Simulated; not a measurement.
# ZnSnP2: a single-point run

Wanted: a converged single-point run for ZnSnP2, and a check of what comes out. The structure is shown as the input types it. The cell is built on a prototype (ordering on wurtzite) and needn't be the phase found in nature.

Program: an electronic-structure code. Level of theory: density functional or hybrid calculation with the settings of its input, plane waves (as first typed). These are calculated values, not measurements.

4 further runs of the same task are left out: 4 that didn't finish.

## 1. Starting point

The structure is trigonal, space group P3m1 (No. 156). Conventional cell: a = 3.989 Å, b = 3.989 Å, c = 6.586 Å, α = 90.00°, β = 90.00°, γ = 120.00°. Zn (site symmetry 3m) is surrounded by 4 P at 2.36 to 2.49 Å. Around Sn (site symmetry 3m) lie 4 P at 2.46 to 2.57 Å. Around P (site symmetry 3m) lie 1 Zn at 2.49 Å and 3 Sn at 2.57 Å. P (site symmetry 3m) is surrounded by 3 Zn at 2.36 Å and 1 Sn at 2.46 Å.

The input asks for a charge of -1 e on the cell.

Coordinates:

```
CELL_PARAMETERS angstrom
3.98876 0.00000 0.00000
-1.99438 3.45436 0.00000
0.00000 0.00000 6.58603
ATOMIC_POSITIONS crystal
Zn 0.33333 0.66667 0.97443
Sn 0.66667 0.33333 0.52431
P 0.33333 0.66667 0.35279
P 0.66667 0.33333 0.89847
```

## 2. Input and run

Contents of input.yaml:

```yaml
crystal:
  lattice:
    - [3.9887563959, 0.0, 0.0]
    - [-1.994378198, 3.4543643683, 0.0]
    - [0.0, 0.0, 6.5860305562]
  atoms:
    - { symbol: Zn, position: [0.3333333333, 0.6666666667, -0.0255675245] }
    - { symbol: Sn, position: [0.6666666667, 0.3333333333, 0.5243060152] }
    - { symbol: P, position: [0.3333333333, 0.6666666667, 0.3527932529] }
    - { symbol: P, position: [0.6666666667, 0.3333333333, 0.8984682564] }
kpoints:
  mp_grid: { grid: [6, 6, 4] }
hamiltonian:
  xc: r2scan
scf:
  occupations: { method: fermi_dirac, width: 0.02 }
  n_extra_bands: 5
  max_iter: 71
output:
  forces: true
  stress: true
  eigenvalues: true
total_charge: -1
```

The run is started by

```
dft run input.yaml --threads 4 --pin off --max-ram 3686MiB --backend cpu --events-out ev --progress --plain --runs-dir out
```

What happens when this is run?

This run ends as converged. Convergence says nothing about whether the input makes sense.

The suspect setting: total_charge is -1. The net charge is not the one intended, so the run treats another number of electrons.

To check: delete total_charge (the default then holds).

Of two timed runs behind this (inputs of 4 atoms), the shorter needed 7.8 s of wall time and the longer 11 s, on 4 threads (processor not recorded). For example: r2SCAN single point, 7.8 s. The program was a development build.
